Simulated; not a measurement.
# SiCl2: the cost of one run

Program: an electronic-structure code. Level of theory: DFT PBE, scalar-relativistic, plane waves, PAW. These are calculated values, not measurements.

**1. Starting point**

It takes space group P6/mmm (No. 191, hexagonal). The conventional cell has a = 4.413 Å, b = 4.413 Å, c = 4.912 Å, α = 90.00°, β = 90.00°, γ = 120.00°. Around Si (site symmetry 6/mmm) lie 6 Cl at 2.55 Å. Cl (site symmetry -6m2) has 3 Cl at 2.55 Å and 3 Si at 2.55 Å in its first shell of neighbours.

As a file:

```cif
data_structure
_symmetry_space_group_name_H-M 'P 1'
_symmetry_Int_Tables_number 1
_cell_length_a 4.4131
_cell_length_b 4.4131
_cell_length_c 4.9115
_cell_angle_alpha 90.000
_cell_angle_beta 90.000
_cell_angle_gamma 120.000
_cell_volume 82.84
loop_
_atom_site_label
_atom_site_type_symbol
_atom_site_fract_x
_atom_site_fract_y
_atom_site_fract_z
_atom_site_occupancy
Si1 Si 0.00000 0.00000 0.00000 1
Cl1 Cl 0.33333 0.66667 0.00000 1
Cl2 Cl 0.66667 0.33333 0.00000 1
```

A structure generator made this guess: random cell by space group and Wyckoff sites (P6/mmm, No. 191). The dimensions are guesses.

**2. Probe: one point on a coarse mesh**

input.yaml reads:

```yaml
crystal:
  lattice:
    - [4.41309688, 0.0, 0.0]
    - [-2.20654844, 3.821854, 0.0]
    - [0.0, 0.0, 4.91150589]
  atoms:
    - { symbol: Si, position: [0.0, 0.0, 0.0] }
    - { symbol: Cl, position: [0.33333333, 0.66666667, 0.0] }
    - { symbol: Cl, position: [0.66666667, 0.33333333, 0.0] }
basis:
  ecutwfc: 420
kpoints:
  mp_grid: { grid: [6, 6, 4] }
hamiltonian:
  xc: pbe
scf:
  occupations: { method: gaussian, width: 0.1 }
  lower_state_search: "off"
output:
  forces: true
  stress: true
  eigenvalues: true
```

Launch:

```
dft run input.yaml --threads 1 --pin off --max-ram 2560MiB --backend cpu --events-out ev --progress --plain --runs-dir out
```

Q: Estimate wall time and peak memory on 1 thread of Intel Xeon at 2.50GHz (Skylake/Cascade Lake), shared host.

About 3.1 s, with a peak of 0.34 GiB.
